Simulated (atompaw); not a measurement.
**Pseudopotential generation for Ta: PAW (atompaw), LDA (PW92)**

Do these settings give a usable potential? It is generated, then checked for scattering, ghosts and hardness.

Program: atompaw 4.2.0.5. Reference atom: LDA (PW92), scalar-relativistic, spherical and spin-unpolarised. All values are calculated.

### Step 1. The atom and the settings

Typed settings, in words:

```
element                 : tantalum (Ta, Z = 73)
type                    : PAW
frozen core             : [Kr] 4d10 4f14
valence charge          : 13
reference configuration : 5s2 5p6 5d3 6s0 6p0 (charge +2)
partial waves           : 5s (bound): rc 1.85 bohr; 6s (bound, empty): rc 3.00 bohr; 5p (bound): rc 1.65 bohr; 6p (bound, empty): rc 3.00 bohr; 5d (bound): rc 3.00 bohr; 5d channel at -0.95 Ry: rc 3.00 bohr
local potential         : troulliermartins scheme with l = 3 at 0 Ry, radius 2.00 bohr
core correction         : smooth core density matched at 1.70 bohr
augmentation charge     : gaussian compensation charge, radius 2.35 bohr; PAW radius 3.00 bohr; waves and projectors: custom rrkj gramschmidtortho
```

The outer shells as boxes (Hund's rule for the drawing; the calculation is spin-unpolarised):

```
[Kr] core
4d [↑↓][↑↓][↑↓][↑↓][↑↓]
4f [↑↓][↑↓][↑↓][↑↓][↑↓][↑↓][↑↓]
5s [↑↓]
5p [↑↓][↑↓][↑↓]
5d [↑ ][↑ ][↑ ][  ][  ]
6s [  ]
6p [  ][  ][  ]
```

An earlier all-electron run gives the scale for the radii.

All-electron outer shells of the reference configuration (LDA (PW92), scalar-relativistic, ld1.x):

| shell | level (eV) | outermost node (bohr) | outermost maximum (bohr) |
| --- | --- | --- | --- |
| 5s | -88.88 | 0.54 | 0.98 |
| 5p | -55.24 | 0.58 | 1.13 |
| 4f | -40.64 | – | 0.44 |
| 6s | -18.77 | 1.31 | 2.55 |
| 5d | -18.63 | 0.65 | 1.56 |
| 6p | -12.69 | 1.56 | 3.19 |
| 5f | -4.30 | 0.97 | 5.39 |

### Step 2. Generation

The input, Ta.input:

```
Ta 73
LDA-PW scalarrelativistic loggrid 2001 logderivrange -9 5 351
6 6 5 4 0 0
6 0 0
6 1 0
5 2 3
0 0 0
c
c
c
c
v
v
c
c
c
v
v
c
c
v
c
2
3.00 2.35 2.00 1.70
n
n
y
-0.95
n
custom rrkj gramschmidtortho gaussian
3 0 troulliermartins
1.85
3.00
1.65
3.00
3.00
3.00
PWSCFOUT
UPFDX 0.0125d0 UPFXMIN -7.d0 UPFZMESH 73.d0
END
```

Started as:

```bash
$ atompaw < Ta.input > Ta.log
```

The output, the file Ta (summary file):

```text
 Completed calculations for Ta (AE)

 Exchange-correlation type: LDA, Perdew-Wang correlation

 Radial integration grid is logarithmic 
 r0 =   9.3554737E-05 h =   6.8294958E-03   n =      2001 rmax =   8.0000000E+01

 Scalar relativistic calculation

 AEatom converged in  36 iterations
   nz     =  73.00
   delta  =       4.071622352550E-16

 All Electron Orbital energies:         
  n  l      occupancy      energy
  1  0      2.0000000E+00 -4.9487054E+03
  2  0      2.0000000E+00 -8.5128049E+02
  3  0      2.0000000E+00 -1.9586556E+02
  4  0      2.0000000E+00 -4.0804313E+01
  5  0      2.0000000E+00 -6.5329071E+00
  6  0      0.0000000E+00 -1.3792609E+00
  2  1      6.0000000E+00 -7.4642194E+02
  3  1      6.0000000E+00 -1.6468326E+02
  4  1      6.0000000E+00 -3.0570882E+01
  5  1      6.0000000E+00 -4.0597126E+00
  6  1      0.0000000E+00 -9.3276037E-01
  3  2      1.0000000E+01 -1.2823921E+02
  4  2      1.0000000E+01 -1.7472519E+01
  5  2      3.0000000E+00 -1.3693015E+00
  4  3      1.4000000E+01 -2.9872548E+00

 Total energy
   Total                    :   -31188.92522459544125

 ---
 Completed calculations for Ta (SC)

 Exchange-correlation type: LDA, Perdew-Wang correlation

 Radial integration grid is logarithmic 
 r0 =   9.3554737E-05 h =   6.8294958E-03   n =      2001 rmax =   8.0000000E+01

 Scalar relativistic calculation

 SCatom converged in   4 iterations
   nz     =  73.00
   delta  =       3.262987239377E-15

 Valence Electron Orbital energies:         
  n  l      occupancy      energy
   5  0      2.0000000E+00 -6.5329071E+00
   6  0      0.0000000E+00 -1.3792609E+00
   5  1      6.0000000E+00 -4.0597126E+00
   6  1      0.0000000E+00 -9.3276037E-01
   5  2      3.0000000E+00 -1.3693015E+00

 Total energy
   Total                    :   -31188.92522460713008
   Valence                  :     -706.20634243123698

 PAW parameters: 
       lmax =            2
         rc =    3.0157205243774672     
        irc =         1521
   rc_shape =    2.3583642982860913     
    rc_vloc =    2.0018130989977503     
    rc_core =    1.7108100402959190     
   Vloc: Norm-conserving Troullier-Martins with l= 3;e=   0.0000E+00
   Projector type: RRKJ pseudization + Gram-Schmidt ortho.
   Gaussian compensation charge shape with gausstol =   1.0000E-04

 Number of basis functions     6
 No.   n  nodes  l      Energy         Cp coeff         Occ
  1    5    4    0   -0.6532907E+01  0.1000000E+01  0.2000000E+01
  2    6    5    0   -0.1379261E+01  0.3956541E+00  0.0000000E+00
  3    5    3    1   -0.4059713E+01  0.1000000E+01  0.6000000E+01
  4    6    4    1   -0.9327604E+00  0.8366492E+00  0.0000000E+00
  5    5    2    2   -0.1369302E+01  0.1000000E+01  0.3000000E+01
  6  999    3    2   -0.9500000E+00  0.2894699E+00  0.0000000E+00

 Eigenvalues of overlap operator (in the basis of projectors):
    1        3.82117310E-02
    2        1.00702013E-01
    3        3.43858898E-01
    4        1.97495453E+01
    5        1.83907442E+02
    6        7.41401022E+02

 Orbital leakage outside PAW augmentation regions
   orb  is_core?  %out_of_sphere
   1 0    T           0.00
   2 0    T           0.00
   3 0    T           0.00
   4 0    T           0.00
   5 0    F           0.02
   6 0    F          39.82
   2 1    T           0.00
   3 1    T           0.00
   4 1    T           0.00
   5 1    F           0.29
   6 1    F          66.91
   3 2    T           0.00
   4 2    T           0.00
   5 2    F          11.01
   4 3    T           0.02

 Summary of PAW energies
   Total valence energy     :   -706.20634358735072
   Smooth energy            :     22.03038387940710
   One center               :   -728.23672746675777
   Smooth kinetic           :     38.10331141159731
   Vloc energy              :    -28.76530439124208
   Smooth exch-corr         :    -17.49955902911374
   One-center xc            :   -593.48487953896517
```

It took 18 s on 1 thread of Intel Xeon Platinum 8259CL at 2.50GHz, shared host.

Partial waves on a coarse radial grid (AE all-electron, PS pseudo):

```
r (bohr)    5s AE   5s PS
   0.115   0.2662  0.2778
   0.231  -0.0010  0.5424
   0.346  -0.5982  0.7747
   0.462  -0.3830  0.9672
   0.577   0.1702  1.1081
   0.692   0.6662  1.1950
   0.808   0.9808  1.2281
   0.923   1.1162  1.2107
   1.038   1.1242  1.1507
   1.154   1.0529  1.0569
   1.269   0.9416  0.9424
   1.385   0.8144  0.8164
   1.500   0.6889  0.6913
   1.615   0.5727  0.5741
   1.731   0.4690  0.4693
   1.846   0.3806  0.3806
   1.962   0.3057  0.3057
   2.077   0.2443  0.2443
   2.192   0.1941  0.1941
   2.308   0.1531  0.1531
   2.423   0.1206  0.1206
   2.538   0.0946  0.0946
   2.654   0.0738  0.0738
   2.769   0.0576  0.0576
   2.885   0.0447  0.0447
   3.000   0.0347  0.0347
```

### Step 3. Does it scatter like the atom?

Taken from the files of the generation run. The phase is arctan(r·u′/u) with u = r·R, unwrapped, with energies in Ry. A pole is an energy at which the radial function vanishes at the test radius. The pseudo phase is shifted by a multiple of π to meet the all-electron one at the reference energy. Levels narrower than the energy grid can be missing from the poles. The last column is the largest difference on the grid between −1 and +1 Ry.

```tsv
channel	radius (bohr)	reference (Ry)	poles AE	poles PS	window around the reference with phases within 0.05 rad (Ry)	largest difference near zero (rad)
s	3.02	-1.38	-6.54, -0.00	-6.54, -0.21, 2.06	below 0.0	0.667
p	3.02	-0.93	-4.02, 1.30	-4.02, 0.55, 3.81	below -0.2	0.172
d	3.02	-1.37	-1.04, 3.61	-2.05, -1.04	-1.6 to 0.0	0.654
```

Phases (rad) along the scan:

```csv
E (Ry),s AE,s PS,p AE,p PS
-9.00,1.446,1.446,1.449,1.447
-8.52,1.442,1.441,1.444,1.443
-8.04,1.437,1.436,1.440,1.438
-7.56,1.431,1.429,1.434,1.432
-7.08,1.423,1.422,1.428,1.426
-6.60,1.394,1.393,1.421,1.419
-6.12,-1.728,-1.730,1.413,1.410
-5.64,-1.740,-1.742,1.402,1.399
-5.16,-1.753,-1.755,1.389,1.385
-4.68,-1.769,-1.772,1.367,1.363
-4.20,-1.790,-1.793,1.259,1.252
-3.72,-1.818,-1.822,-1.753,-1.757
-3.24,-1.860,-1.866,-1.798,-1.804
-2.76,-1.932,-1.939,-1.841,-1.847
-2.28,-2.086,-2.096,-1.901,-1.909
-1.80,-2.601,-2.614,-2.008,-2.017
-1.32,-3.997,-3.998,-2.260,-2.267
-0.84,-4.492,-4.503,-3.108,-3.110
-0.36,-4.648,-4.674,-4.158,-4.196
0.12,-4.730,-4.792,-4.483,-4.548
0.60,-4.790,-5.001,-4.614,-4.729
1.08,-4.847,-7.218,-4.687,-4.982
1.56,-4.916,-7.750,-4.740,-6.792
2.04,-5.024,-7.851,-4.785,-7.595
2.52,-5.264,-7.910,-4.833,-7.730
3.00,-6.086,-7.962,-4.893,-7.792
3.48,-7.203,-8.023,-4.988,-7.832
3.96,-7.537,-8.116,-5.194,-7.863
4.44,-7.664,-8.310,-5.916,-7.891
4.92,-7.732,-8.961,-7.157,-7.918
```

### Step 4. Plane-wave convergence, by spherical Bessel functions

This step uses the generator's waves and projectors in a separate script. Basis: spherical Bessel functions vanishing at 20 bohr, q² up to the cutoff; potential fixed at the reference.

All-electron valence levels (Ry): 5s -6.5329, 6s -1.3793, 5p -4.0597, 6p -0.9328, 5d -1.3693. The lowest levels of each channel (Ry) by cutoff; the last column sums, over occupied levels, occupation times the distance from the level at 400 Ry. A positive value at high cutoff is not a bound level.

```
cutoff (Ry)     s #1     s #2     p #1     p #2     d #1     d #2     f #1  Σ f·Δε (mRy)
          8  -6.2504  -1.3792  -1.5258  -0.9323  -1.3610  -0.4502  -0.3141       15793.4
         12  -6.5093  -1.3793  -3.4824  -0.9327  -1.3692  -0.4551  -0.3147        3511.8
         18  -6.5323  -1.3793  -3.9940  -0.9328  -1.6107  -1.3692  -0.3151         396.1
         25  -6.5324  -1.3793  -4.0555  -0.9328  -1.9124  -1.3693  -0.3154          26.5
         30  -6.5327  -1.3793  -4.0591  -0.9328  -2.0012  -1.3693  -0.3157           4.4
         40  -6.5328  -1.3793  -4.0594  -0.9328  -2.0717  -1.3693  -0.3160           2.4
         50  -6.5329  -1.3793  -4.0596  -0.9328  -2.0845  -1.3693  -0.3162           0.8
         60  -6.5329  -1.3793  -4.0597  -0.9328  -2.0864  -1.3693  -0.3162           0.3
        400  -6.5329  -1.3793  -4.0597  -0.9328  -2.0867  -1.3693  -0.3162           0.0
```

The sum stays within 10 mRy from 30 Ry and within 1 mRy from 50 Ry. The sum leaves out empty levels, which can need more. Ghost test: ghost state, bound below the all-electron valence or empty levels of the same l: d at -28.4 eV.

### Step 5. Results

| quantity | value |
| --- | --- |
| cutoffs for 10 and 1 mRy, occupied levels | 30 Ry and 50 Ry |
| bound ghosts | d at -28.39 eV |
| largest phase difference near zero energy, channels read | 0.667 rad |
| lowest eigenvalue of the overlap (Bessel basis) | 0.117 (d) |
| share of valence orbitals outside the PAW sphere | 5s 0 %, 6s 40 %, 5p 0 %, 6p 67 %, 5d 11 % |
| UPF file | written |

What this shows: A bound ghost (d) makes it unfit for use: electrons can fall into a state that the atom doesn't have. It counts as soft on the atom at that tolerance, with 30 Ry needed at the looser tolerance. The slowest occupied level is 5p: taken alone it needs 30 Ry to come within 1 mRy, against 18 Ry for 5s. Of the channels read, s scatters worst near zero energy, by up to 0.67 rad. 
